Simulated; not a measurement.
C3H5IO, SMILES IC1CCO1, vertical energies of changing the electron count

Program: the program's Python interface.

Notebook, run cell by cell (the value of a cell's last expression is shown):

**Cell 1**
```python
from dataclasses import dataclass

import dft as az
```

**Cell 2**
```python
@dataclass
class RunConfig:
    basis: str = "def2-TZVP"
    functional: str = "pbe"


cfg = RunConfig()
```

**Cell 3**
```python
def energy(molecule, charge=0, unpaired=0):
    calc = (
        molecule.calculation()
        .basis(gaussian=cfg.basis)
        .functional(cfg.functional)
    )
    if charge:
        calc = calc.charge(charge)
    if unpaired:
        calc = calc.spin("collinear", total=unpaired)
    report = calc.run(threads=1).report
    if report["published_state_doubts"]:
        print("  doubts:", report["published_state_doubts"])
    return report["free_energy_ev"]
```

**Cell 4**
```python
GEOMETRY = """
I    -1.24080    2.35180    1.11020
C    -0.52410    0.77010   -0.44830
C     0.76030    0.10730   -0.05710
C     0.00380   -1.10980    0.22670
O    -1.23920   -0.48410   -0.33940
H    -0.54800    1.16410   -1.47650
H     1.33030    0.51690    0.83550
H     1.54600    0.00150   -0.86900
H     0.20600   -2.00150   -0.28860
H    -0.21140   -1.36750    1.30950
"""
```

**Cell 5**
```python
molecule = az.Crystal.molecule()
for line in GEOMETRY.strip().splitlines():
    symbol, *xyz = line.split()
    molecule = molecule.atom(symbol, [float(v) for v in xyz])
```

**Cell 6**
```python
# total-energy differences at one geometry
parent = energy(molecule, 0, 0)
cation = energy(molecule, 1, 1)
print(f"E(N)   = {parent:.5f} eV")
print(f"E(N-1) = {cation:.5f} eV  (1 unpaired)")
print(f"vertical ionisation energy {cation - parent:.3f} eV")
```
Output:
```text
E(N)   = -13334.50608 eV
E(N-1) = -13325.48335 eV  (1 unpaired)
vertical ionisation energy 9.023 eV
```

At this unrelaxed geometry removing an electron costs 9.02 eV.

Total energies depend on the basis set; only differences at equal settings carry meaning. The geometry is a force-field or estimated start, not a minimum of this method, and the basis set is short of its limit. All parts are taken at fixed geometry, without zero-point energy. At an unrelaxed start these energies can be a whole eV from those at the minimum, and a small affinity can change sign. def2 sets replace the cores of elements past krypton by effective core potentials. It ran for 61 s on 1 thread of Intel(R) Xeon(R) Platinum 8259CL CPU @ 2.50GHz (Skylake/Cascade Lake) (shared host), peak memory 0.67 GiB.
